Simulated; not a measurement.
# TmGa3: the cost of one run

Computed with an electronic-structure code (DFT r²SCAN, scalar-relativistic, plane waves, PAW, unless a step's input says otherwise).

## 1. The system as given

It takes space group Pm-3m (No. 221, cubic). The conventional cell has a = 4.198 Å, b = 4.198 Å, c = 4.198 Å, α = 90.00°, β = 90.00°, γ = 90.00°. Around Tm (site symmetry m-3m) lie 12 Ga at 2.97 Å. Ga (site symmetry 4/mmm) is surrounded by 4 Tm at 2.97 Å and 8 Ga at 2.97 Å.

As a file:

```cif
data_structure
_symmetry_space_group_name_H-M 'P 1'
_symmetry_Int_Tables_number 1
_cell_length_a 4.1982
_cell_length_b 4.1982
_cell_length_c 4.1982
_cell_angle_alpha 90.000
_cell_angle_beta 90.000
_cell_angle_gamma 90.000
_cell_volume 73.99
loop_
_atom_site_label
_atom_site_type_symbol
_atom_site_fract_x
_atom_site_fract_y
_atom_site_fract_z
_atom_site_occupancy
Tm1 Tm 0.00000 0.00000 0.00000 1
Ga1 Ga 0.00000 0.50000 0.50000 1
Ga2 Ga 0.50000 0.00000 0.50000 1
Ga3 Ga 0.50000 0.50000 0.00000 1
```

This cell comes from an earlier session at r²SCAN: 18.498 Å³/atom at -0.03 GPa, on a 10×10×10 mesh.

## 2. No spin polarisation

File input.yaml:

```yaml
crystal:
  lattice:
    - [4.1981579685, 0.0, 0.0]
    - [0.0, 4.1981579685, 0.0]
    - [0.0, 0.0, 4.1981579685]
  atoms:
    - { symbol: Tm, position: [0.0, 0.0, 0.0] }
    - { symbol: Ga, position: [0.0, 0.5, 0.5] }
    - { symbol: Ga, position: [0.5, 0.0, 0.5] }
    - { symbol: Ga, position: [0.5, 0.5, 0.0] }
basis:
  ecutwfc: 500
  ecutrho_ratio: 4
kpoints:
  mp_grid: { grid: [10, 10, 10] }
hamiltonian:
  xc: r2scan
scf:
  occupations: { method: gaussian, width: 0.05 }
output:
  forces: true
  stress: true
  eigenvalues: true
```

Started as:

```console
> dft run input.yaml --threads 8 --pin off --max-ram 22528MiB --backend cpu --events-out ev --progress --plain --runs-dir out
```

What time and memory should one allow on 8 threads of Intel Xeon 6975P-C (Granite Rapids), shared host?

About 13 s, with a peak of 0.78 GiB.
